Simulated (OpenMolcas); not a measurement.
# C4H2O3 (maleic anhydride): mPW1PW91/ANO-XS-VDZP (DKH2)

Aim: the vertical singlet–triplet gap of C4H2O3 (maleic anhydride) at mPW1PW91/ANO-XS-VDZP (DKH2), from 2 runs. 

Program for the calculation: OpenMolcas 26.06.

## (1) The structure to begin with

C4H2O3 has 9 atoms, charge 0, and is taken as a singlet. SMILES: `O=C1C=CC(=O)O1`. Geometry: relaxed at GFN2-xTB.

Bond lengths: O1–C2 1.189 Å, C2–C3 1.491 Å, C3–C4 1.329 Å, C4–C5 1.491 Å, C5–O6 1.189 Å, C2–O7 1.372 Å, C5–O7 1.372 Å, C3–H8 1.073 Å, C4–H9 1.073 Å. Some angles: O1–C2–C3 129.5°, O1–C2–O7 123.4°, C3–C2–O7 107.1°, C2–C3–C4 107.9°, C3–C4–C5 107.9°, C4–C5–O6 129.5°, C4–C5–O7 107.1°, O6–C5–O7 123.4°, C2–O7–C5 110.0°, C2–C3–H8 121.9°.

## (2) The energy at mPW1PW91/ANO-XS-VDZP (DKH2)

The input, geom.xyz:

```xyz
9

O      1.554790    -0.925570    -1.682250
C      0.812160    -0.407750    -0.911760
C      0.121580    -0.988120     0.276020
C     -0.609830    -0.028260     0.833420
C     -0.424830     1.215010     0.030550
O     -0.897200     2.294400     0.187690
O      0.436550     0.909450    -0.993160
H      0.250180    -2.014910     0.560400
H     -1.243380    -0.054240     1.699100
```

The input, job.input:

```
>>> EXPORT MOLCAS_PRINT=2
&GATEWAY
Coord
geom.xyz
Basis
ANO-XS-VDZP
Group
NoSym
&SEWARD
Relativistic
R02E00
&SCF
KSDFT
HYB_GGA_XC_MPW1PW
PrOrbitals
1 1
```

Run with:

```sh
$ export MOLCAS_MEM=1860
$ pymolcas job.input > job.log
```

Log:

```text
--- Start Module: gateway ---
[...]
--- Stop Module: gateway /rc=_RC_ALL_IS_WELL_ ---
--- Start Module: seward ---
[...]
      Basis functions          108
--- Stop Module: seward /rc=_RC_ALL_IS_WELL_ ---
[...]
--- Start Module: scf ---
[...]
       Convergence after  14 Iterations
[...]
::    Total KS-DFT energy                            -379.4175672729
[...]
      Total spin, S                                     0.0000000000
[...]
      Total electronic charge=   50.000000
      Total            charge=   -0.000000
[...]
      Dipole Moment (debye):
      Origin of the operator (angstrom)=    0.1560    0.3250   -0.3548
                   X= -1.2189E+00               Y= -2.5351E+00               Z=  2.7704E+00           Total=  3.9481E+00
      Quadrupole Moment (debye*angstrom):
[...]
--- Stop Module: scf /rc=_RC_ALL_IS_WELL_ ---
[...]
```

Run time: 21 s. Hardware: 1 thread of Arm Neoverse V1, shared host; peak memory 0.63 GiB.

## (3) The triplet

geom.xyz is that of step 2.

Edit job.input of step 2 so:

```diff
@@ -1,2 +1,2 @@
->>> EXPORT MOLCAS_PRINT=2
+* C4H2O3 Kohn-Sham DFT
 &GATEWAY
@@ -12,2 +12,5 @@
 &SCF
+UHF
+Spin
+3
 KSDFT
```

Run with:

```sh
$ export MOLCAS_MEM=1860
$ pymolcas job.input > job.log
```

Log:

```text
--- Start Module: gateway ---
[...]
--- Stop Module: gateway /rc=_RC_ALL_IS_WELL_ ---
--- Start Module: seward ---
[...]
      Basis functions          108
--- Stop Module: seward /rc=_RC_ALL_IS_WELL_ ---
[...]
--- Start Module: scf ---
[...]
       Convergence after  25 Iterations
[...]
::    Total KS-DFT energy                            -379.2909659288
[...]
      Total spin, S                                     1.0051924037
[...]
      Total electronic charge=   50.000000
      Total            charge=   -0.000000
[...]
      Dipole Moment (debye):
      Origin of the operator (angstrom)=    0.1560    0.3250   -0.3548
                   X= -6.8041E-01               Y= -1.4349E+00               Z=  1.5561E+00           Total=  2.2233E+00
      Quadrupole Moment (debye*angstrom):
[...]
--- Stop Module: scf /rc=_RC_ALL_IS_WELL_ ---
[...]
```

Wall time 44 s (1 thread of Arm Neoverse V1, shared host); peak memory 0.63 GiB.

## (4) What came out

Level: mPW1PW91/ANO-XS-VDZP (DKH2).

| quantity | value |
| --- | --- |
| singlet: total energy | -379.41757 Eh |
| singlet: dipole moment | 3.95 D |
| singlet: HOMO energy | -8.54 eV |
| singlet: LUMO energy | -3.02 eV |
| singlet: HOMO–LUMO gap | 5.51 eV |
| triplet: total energy | -379.29097 Eh |
| triplet: dipole moment | 2.22 D |
| triplet: HOMO energy (highest over α and β) | -5.14 eV |
| triplet: ⟨S²⟩ | 2.016 |
| vertical energy of the triplet above the singlet | 3.445 eV |

At this shape the triplet lies 3.44 eV (79 kcal/mol) above the singlet. Mulliken charges (triplet) run from -0.26 on C3 to +0.25 on C2.
